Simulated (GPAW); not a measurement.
A run of GPAW 26.7.0 is set up as follows.

run.py

```python
from ase.filters import FrechetCellFilter
from ase.io import read, write
from ase.optimize import LBFGS
from ase.units import Bohr, GPa
from ase.parallel import parprint
from gpaw import GPAW, PW
from gpaw.elf import elf_from_dft_calculation

atoms = read('POSCAR')

calc = GPAW(mode=PW(800),
            xc='PBE',
            kpts={'size': (5, 5, 3), 'gamma': True},
            occupations={'name': 'fermi-dirac', 'width': 0.05},
            nbands=39,
            convergence={'density': 1e-05, 'forces': 0.0001},
            maxiter=150,
            txt='gpaw.txt')
atoms.calc = calc
opt = LBFGS(FrechetCellFilter(atoms, scalar_pressure=2 * GPa), trajectory='relax.traj', logfile='-')
done = opt.run(fmax=0.01, steps=100)
calc.write('gs.gpw')
write('result.traj', atoms)
parprint('Converged:', done)
parprint('Cell:', atoms.cell.cellpar().round(4))
parprint('Volume:', round(atoms.get_volume(), 4))
parprint(atoms.get_scaled_positions().round(5))

# fields on the real-space grid
write('density.cube', atoms, data=calc.get_pseudo_density() * Bohr**3)
write('potential.cube', atoms, data=calc.get_electrostatic_potential())
write('elf.cube', atoms, data=elf_from_dft_calculation(calc).data)
```

Contents of POSCAR:

```
HPbNO4
1.0
    4.1992300000      0.1111700000      0.1681700000
    1.9160000000      3.8913200000      0.1256800000
    1.7608500000      1.2525900000      6.3726600000
H Pb N O
1 1 1 4
Direct
    0.8914500000      0.6820200000      0.6279600000
    0.1442600000      0.9287200000      0.8835200000
    0.2567000000      0.2886100000      0.3017100000
    0.8310800000      0.6505600000      0.7840500000
    0.3869400000      0.2238000000      0.1129500000
    0.3110400000      0.0357600000      0.4585600000
    0.0772600000      0.6063300000      0.3227500000
```

Potentials or basis: GPAW PAW data sets (gpaw-data 1.2.1), pw.

Launch:

```sh
$ OMP_NUM_THREADS=1 mpirun -n 8 gpaw python run.py
```

Question: Estimate the relaxed cell.

Answer: a = 4.097 Å, b = 4.220 Å, c = 6.653 Å, α = 72.51°, β = 72.49°, γ = 62.23°.

Question: Predict the relaxed volume.

Answer: 13.61 Å³/atom.

Question: Estimate the space group after relaxing (to 0.05 Å).

Answer: P1 (No. 1).

Forces in eV/Å, atoms in the order of the input:
```
H   -0.001 -0.002  0.000
Pb  -0.002 -0.003  0.003
N    0.001 -0.001  0.001
O    0.003  0.003 -0.007
O   -0.001  0.001 -0.005
O    0.000  0.003  0.003
O   -0.001 -0.001  0.005
```

Caveat: the real-space grid changes only in steps as the cell moves.

Cost: the PBE cell relaxation behind this (7 atoms in its input) needed 16 min of wall time on 8 MPI ranks of Intel Xeon Platinum 8259CL (Skylake/Cascade Lake). The host was shared, so the time is rough.
